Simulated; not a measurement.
# CH₄STe: two torsions

Aim: map the energy of CH₄STe, SMILES C[Te]S over two coordinates, and find its wells, ridges and stiffness.

Program: an electronic-structure code. Level of theory: RKS SPW92 (LDA)/def2-TZVP. These are calculated values, not measurements.

## (1) The system as given

SMILES `C[Te]S`, 7 atoms, charge 0, spin multiplicity 1.

Atoms are counted from 1 here; the program's logs count them from 0.

Bond lengths: C1–Te2 2.180 Å, C1–H4 1.104 Å, C1–H5 1.104 Å, C1–H6 1.108 Å, Te2–S3 2.435 Å, S3–H7 1.367 Å. Angles: Te2–C1–H4 108.9°, Te2–C1–H5 109.9°, Te2–C1–H6 106.8°, H4–C1–H5 111.1°, H4–C1–H6 110.0°, H5–C1–H6 110.1°, C1–Te2–S3 97.4°, Te2–S3–H7 97.5°.

As a file:

```xyz
7
charge 0, multiplicity 1
C    -0.9090    0.6221   -0.2970
Te    0.3906    0.2809    1.4203
S     1.4311   -1.7703    0.6213
H    -1.5105   -0.2865   -0.4762
H    -0.3011    0.8764   -1.1832
H    -1.5716    1.4695   -0.0333
H     2.4704   -1.1921   -0.0519
```

This geometry comes from a loose relaxation at PBE in a small basis, which is not shown.

## (2) Relaxing the molecule

Input file input.yaml:

```yaml
crystal:
  periodic: [false, false, false]
  atoms:
    - { symbol: C, position_ang: [-0.908964, 0.622059, -0.297032] }
    - { symbol: Te, position_ang: [0.390634, 0.280932, 1.420291] }
    - { symbol: S, position_ang: [1.431071, -1.7703, 0.621303] }
    - { symbol: H, position_ang: [-1.510477, -0.286453, -0.476181] }
    - { symbol: H, position_ang: [-0.30106, 0.876422, -1.183158] }
    - { symbol: H, position_ang: [-1.571645, 1.469458, -0.033321] }
    - { symbol: H, position_ang: [2.47044, -1.192108, -0.051902] }
basis:
  gaussian: { orbitals: def2-TZVP }
hamiltonian:
  xc: lda
output:
  forces: true
relax:
  f_tol: 0.003
  max_steps: 120
```

On the command line:

```console
> dft run input.yaml --threads 1 --pin off --max-ram 2560MiB --backend cpu --events-out ev --progress --plain --runs-dir out
```

What it wrote (excerpt; [...] marks lines left out):

```text
Warning: RAYON_NUM_THREADS=1 ignored (pool sized by the plan → 1); use --threads N
[...]
Functional definition: SPW92
[...]
1003 factors; their error is unknown
[...]
mean field -19173.59566416 eV, -704.6166443279 hartree, gradient 6.4e-5 eV, S^2 0.000000; 0 other end points of the search recorded, 0 dependent functions left out
[...]
reference -19173.59569806 eV, -704.6166455739 hartree; 25, 25 occupied and 117, 117 virtual orbitals, 1003 factors
relax step   1: F+E_penalty+E_count = -19173.59566416 eV  Δ(F+E_penalty+E_count) = +0.000e0 eV  max|allowed force component| = 7.758e-1 eV/Å  Δτ_max = 0.0000 Å  (29 SCF iters, accepted)
[...]
relax step   7: F+E_penalty+E_count = -19173.64306329 eV  Δ(F+E_penalty+E_count) = -3.554e-7 eV  max|allowed force component| = 5.033e-3 eV/Å  Δτ_max = 0.0038 Å  (33 SCF iters, accepted)
[...]
relax step   8: F+E_penalty+E_count = -19173.64306732 eV  Δ(F+E_penalty+E_count) = -4.033e-6 eV  max|allowed force component| = 1.702e-3 eV/Å  Δτ_max = 0.0017 Å  (33 SCF iters, accepted)
1003 factors; their error is unknown
mean field -19173.64306732 eV, -704.6183863620 hartree, gradient 1.2e-5 eV, S^2 0.000000; 1 other end points of the search recorded, 0 dependent functions left out
[...]
reference -19173.64310109 eV, -704.6183876028 hartree; 25, 25 occupied and 117, 117 virtual orbitals, 1003 factors
Total energy: -19173.64310109 eV, -704.6183876028 hartree
Atom 0 at    -0.886242     0.607963    -0.288789 Å, force     0.001312    -0.000236     0.000367 eV/Å
Atom 1 at     0.384089     0.271385     1.388112 Å, force    -0.000902     0.000735     0.000122 eV/Å
Atom 2 at     1.390334    -1.729412     0.617798 Å, force     0.001702     0.000634    -0.001626 eV/Å
Atom 3 at    -1.483460    -0.294861    -0.466633 Å, force     0.000085     0.000263    -0.000142 eV/Å
Atom 4 at    -0.284680     0.865650    -1.168834 Å, force    -0.000961    -0.000304     0.000114 eV/Å
Atom 5 at    -1.547534     1.447270    -0.024035 Å, force     0.000308    -0.000147    -0.000030 eV/Å
Atom 6 at     2.427493    -1.167986    -0.057620 Å, force    -0.001544    -0.000945     0.001194 eV/Å
Dipole moment:    -0.079752     0.260956    -0.224436 e Å
```

It took 22 s on 1 thread of Arm Neoverse V2, shared host; peak memory 0.24 GiB.

The steps of the relaxation:

```
step  energy from step 1 (eV)  largest force component (eV/Å)
   1                   0.0000                          0.7758
   2                  -0.0287                          0.4648
   3                  -0.0448                          0.1135
   4                  -0.0472                          0.0610
   5                  -0.0474                          0.0106
   6                  -0.0474                          0.0060
   7                  -0.0474                          0.0050
   8                  -0.0474                          0.0017
```

Close pairs (by a distance rule), those that changed most:

```
  bond  before (Å)  after (Å)  change (Å)
Te2–S3       2.435      2.368      -0.066
C1–Te2       2.180      2.130      -0.050
 S3–H7       1.367      1.359      -0.008
 C1–H5       1.104      1.097      -0.008
 C1–H4       1.104      1.097      -0.007
 C1–H6       1.108      1.101      -0.007
```

## (3) Setting up the map

The axes are (1) dihedral C1–Te2–S3–H7: 18 values from −180 to 160 °, periodic; (2) dihedral H4–C1–Te2–S3: 17 values from −37.0 to 143.0 °.

Nothing else is relaxed (all other coordinates rigid). Energies count from the relaxed molecule at the same level. Points are written as (first, second).

Below, 3 of the grid's runs; all are launched alike.

## (4) Point (60°, 19.2°)

Input file input.yaml:

```yaml
crystal:
  periodic: [false, false, false]
  atoms:
    - { symbol: C, position_ang: [-0.886242, 0.607963, -0.288789] }
    - { symbol: Te, position_ang: [0.384089, 0.271385, 1.388112] }
    - { symbol: S, position_ang: [0.294486, -2.095234, 1.374528] }
    - { symbol: H, position_ang: [-1.48346, -0.294861, -0.466633] }
    - { symbol: H, position_ang: [-0.28468, 0.86565, -1.168834] }
    - { symbol: H, position_ang: [-1.547534, 1.44727, -0.024035] }
    - { symbol: H, position_ang: [0.805266, -2.293615, 0.130809] }
basis:
  gaussian: { orbitals: def2-TZVP }
hamiltonian:
  xc: lda
output:
  forces: true
```

On the command line:

```console
> dft run input.yaml --threads 1 --pin off --max-ram 2560MiB --backend cpu --events-out ev --progress --plain --runs-dir out
```

What it wrote (excerpt; [...] marks lines left out):

```text
Warning: RAYON_NUM_THREADS=1 ignored (pool sized by the plan → 1); use --threads N
[...]
[... 1 set-up line as earlier in the session ...]
[...]
1003 factors; their error is unknown
[...]
mean field -19173.54447766 eV, -704.6147632589 hartree, gradient 1.9e-5 eV, S^2 0.000000; 0 other end points of the search recorded, 0 dependent functions left out
[...]
reference -19173.54451121 eV, -704.6147644918 hartree; 25, 25 occupied and 117, 117 virtual orbitals, 1003 factors
Total energy: -19173.54451121 eV, -704.6147644918 hartree
Atom 0 at    -0.886242     0.607963    -0.288789 Å, force    -0.113744     0.314953     0.088926 eV/Å
Atom 1 at     0.384089     0.271385     1.388112 Å, force     0.145284     0.014131    -0.074441 eV/Å
Atom 2 at     0.294486    -2.095234     1.374528 Å, force    -0.209238    -0.157667    -0.064848 eV/Å
Atom 3 at    -1.483460    -0.294861    -0.466633 Å, force    -0.000015    -0.061804     0.080849 eV/Å
Atom 4 at    -0.284680     0.865650    -1.168834 Å, force     0.009720    -0.068198    -0.013572 eV/Å
Atom 5 at    -1.547534     1.447270    -0.024035 Å, force    -0.036772    -0.058061    -0.093259 eV/Å
Atom 6 at     0.805266    -2.293615     0.130809 Å, force     0.204765     0.016646     0.076346 eV/Å
Dipole moment:    -0.075848     0.195706    -0.346481 e Å
```

It took 2.4 s on 1 thread of Arm Neoverse V2, shared host; peak memory 0.15 GiB.

That is 9.5 kJ/mol from the zero.

## (5) Grid point (80°, 53.0°)

Input file input.yaml:

```yaml
crystal:
  periodic: [false, false, false]
  atoms:
    - { symbol: C, position_ang: [-0.886242, 0.607963, -0.288789] }
    - { symbol: Te, position_ang: [0.384089, 0.271385, 1.388112] }
    - { symbol: S, position_ang: [1.376796, -1.739316, 0.626066] }
    - { symbol: H, position_ang: [-1.48346, -0.294861, -0.466633] }
    - { symbol: H, position_ang: [-0.28468, 0.86565, -1.168834] }
    - { symbol: H, position_ang: [-1.547534, 1.44727, -0.024035] }
    - { symbol: H, position_ang: [2.28872, -1.188428, -0.217738] }
basis:
  gaussian: { orbitals: def2-TZVP }
hamiltonian:
  xc: lda
output:
  forces: true
```

On the command line:

```console
> dft run input.yaml --threads 1 --pin off --max-ram 2560MiB --backend cpu --events-out ev --progress --plain --runs-dir out
```

What it wrote (excerpt; [...] marks lines left out):

```text
Warning: RAYON_NUM_THREADS=1 ignored (pool sized by the plan → 1); use --threads N
[...]
[... 1 set-up line as earlier in the session ...]
[...]
1003 factors; their error is unknown
[...]
mean field -19173.63597510 eV, -704.6181257277 hartree, gradient 3.1e-5 eV, S^2 0.000000; 0 other end points of the search recorded, 0 dependent functions left out
[...]
reference -19173.63600913 eV, -704.6181269784 hartree; 25, 25 occupied and 117, 117 virtual orbitals, 1003 factors
Total energy: -19173.63600913 eV, -704.6181269784 hartree
Atom 0 at    -0.886242     0.607963    -0.288789 Å, force    -0.035426    -0.018409     0.033759 eV/Å
Atom 1 at     0.384089     0.271385     1.388112 Å, force     0.036536     0.032724    -0.026380 eV/Å
Atom 2 at     1.376796    -1.739316     0.626066 Å, force    -0.051210    -0.017438    -0.049911 eV/Å
Atom 3 at    -1.483460    -0.294861    -0.466633 Å, force    -0.002761    -0.006615    -0.003890 eV/Å
Atom 4 at    -0.284680     0.865650    -1.168834 Å, force     0.004269     0.001412     0.005446 eV/Å
Atom 5 at    -1.547534     1.447270    -0.024035 Å, force     0.000678     0.001914    -0.006648 eV/Å
Atom 6 at     2.288720    -1.188428    -0.217738 Å, force     0.047914     0.006412     0.047623 eV/Å
Dipole moment:    -0.098018     0.259699    -0.243134 e Å
```

It took 2.2 s on 1 thread of Arm Neoverse V2, shared host; peak memory 0.15 GiB.

On the map this point reads 0.7 kJ/mol.

## (6) The run at (−160°, 64.2°)

Input file input.yaml:

```yaml
crystal:
  periodic: [false, false, false]
  atoms:
    - { symbol: C, position_ang: [-0.886242, 0.607963, -0.288789] }
    - { symbol: Te, position_ang: [0.384089, 0.271385, 1.388112] }
    - { symbol: S, position_ang: [1.693508, -1.460542, 0.442095] }
    - { symbol: H, position_ang: [-1.48346, -0.294861, -0.466633] }
    - { symbol: H, position_ang: [-0.28468, 0.86565, -1.168834] }
    - { symbol: H, position_ang: [-1.547534, 1.44727, -0.024035] }
    - { symbol: H, position_ang: [2.168318, -1.988866, 1.600766] }
basis:
  gaussian: { orbitals: def2-TZVP }
hamiltonian:
  xc: lda
output:
  forces: true
```

On the command line:

```console
> dft run input.yaml --threads 1 --pin off --max-ram 2560MiB --backend cpu --events-out ev --progress --plain --runs-dir out
```

What it wrote (excerpt; [...] marks lines left out):

```text
Warning: RAYON_NUM_THREADS=1 ignored (pool sized by the plan → 1); use --threads N
[...]
[... 1 set-up line as earlier in the session ...]
[...]
1003 factors; their error is unknown
[...]
mean field -19173.35988861 eV, -704.6079797364 hartree, gradient 4.1e-5 eV, S^2 0.000000; 0 other end points of the search recorded, 0 dependent functions left out
[...]
reference -19173.35992220 eV, -704.6079809706 hartree; 25, 25 occupied and 117, 117 virtual orbitals, 1003 factors
Total energy: -19173.35992220 eV, -704.6079809706 hartree
Atom 0 at    -0.886242     0.607963    -0.288789 Å, force     0.083144    -0.384355    -0.015564 eV/Å
Atom 1 at     0.384089     0.271385     1.388112 Å, force    -0.264971     0.681393     0.519602 eV/Å
Atom 2 at     1.693508    -1.460542     0.442095 Å, force     0.409701    -0.430972    -0.576553 eV/Å
Atom 3 at    -1.483460    -0.294861    -0.466633 Å, force    -0.043166     0.010363    -0.072233 eV/Å
Atom 4 at    -0.284680     0.865650    -1.168834 Å, force    -0.001135     0.036045    -0.000451 eV/Å
Atom 5 at    -1.547534     1.447270    -0.024035 Å, force     0.100867    -0.018045     0.082367 eV/Å
Atom 6 at     2.168318    -1.988866     1.600766 Å, force    -0.284441     0.105571     0.062832 eV/Å
Dipole moment:    -0.201591     0.093400     0.017085 e Å
```

Run time: 2.1 s. Hardware: 1 thread of Arm Neoverse V2, shared host; peak memory 0.15 GiB.

On the map this point reads 27.3 kJ/mol.

## (7) Energy over the grid

306 points were computed. Energies in kJ/mol, from the relaxed molecule at the same level; the table lists every other line.

```tsv
dihedral H4–C1–Te2–S3 (°) ↓, dihedral C1–Te2–S3–H7 (°) →	−180	−140	−100	−60	−20	20	60	100	140
143.0	35.1	20.6	4.1	11.7	34.9	33.5	9.8	3.8	21.6
120.5	35.8	21.5	4.3	11.7	35.9	35.8	11.6	4.5	21.7
98.0	34.0	20.5	3.0	9.3	32.8	33.8	10.9	3.6	20.0
75.5	31.7	18.5	1.4	7.1	29.2	30.0	8.3	1.8	18.1
53.0	31.2	17.8	1.3	7.5	29.0	28.7	6.9	1.1	18.0
30.5	33.1	19.1	2.7	9.8	32.3	31.4	8.2	2.1	19.6
8.0	35.3	21.2	4.0	11.2	35.3	35.1	10.8	3.6	21.0
−14.5	35.6	21.9	3.8	10.1	34.3	35.5	11.8	4.0	20.8
−37.0	34.1	20.7	2.7	8.2	31.0	32.3	10.1	3.0	19.6
```

The dipole moment (D) at each point:

```csv
"dihedral H4–C1–Te2–S3 (°) ↓, dihedral C1–Te2–S3–H7 (°) →",−180,−140,−100,−60,−20,20,60,100,140
143.0,1.02,1.22,1.60,1.96,2.24,2.23,1.96,1.63,1.25
120.5,1.04,1.24,1.61,1.96,2.25,2.26,1.98,1.63,1.26
98.0,1.03,1.24,1.62,1.95,2.23,2.24,1.97,1.62,1.25
75.5,1.01,1.23,1.61,1.94,2.20,2.20,1.94,1.61,1.23
53.0,1.01,1.23,1.61,1.94,2.20,2.19,1.93,1.60,1.22
30.5,1.02,1.24,1.62,1.96,2.23,2.21,1.94,1.60,1.23
8.0,1.03,1.26,1.63,1.97,2.25,2.24,1.95,1.60,1.23
−14.5,1.02,1.25,1.62,1.96,2.23,2.24,1.95,1.60,1.22
−37.0,0.99,1.23,1.61,1.94,2.20,2.20,1.93,1.58,1.20
```

Energy (kJ/mol) at eleven even steps along the easiest path on the interpolated surface, from (80°, 53.0°): 0.0, 2.2, 9.9, 17.8, 27.2, 31.1, 28.9, 20.4, 12.5, 3.8, 0.1.

## (8) Summary of results

| quantity | value |
| --- | --- |
| lowest point | (80°, 53.0°), 0.7 kJ/mol |
| highest computed point | (0°, 120.5°), 40.4 kJ/mol above the lowest |
| dipole moment (D) | 0.99 at (−180°, −37.0°) to 2.31 at (0°, 120.5°); 1.77 at the lowest point |
| time for the whole task | 12 min on 1 thread, shared host |

What this shows: The lowest computed point is at (80°, 53.0°), 0.7 kJ/mol from the relaxed molecule at the same level; the map holds 2 wells of about this depth. No other kind of well shows on this grid. The highest computed point, (0°, 120.5°), lies 40.4 kJ/mol above the lowest. On the interpolated surface the easiest way out of the lowest well to the well at (−80°, 64.2°) passes a barrier of about 31 kJ/mol. Round the minimum the two coordinates are nearly uncoupled.
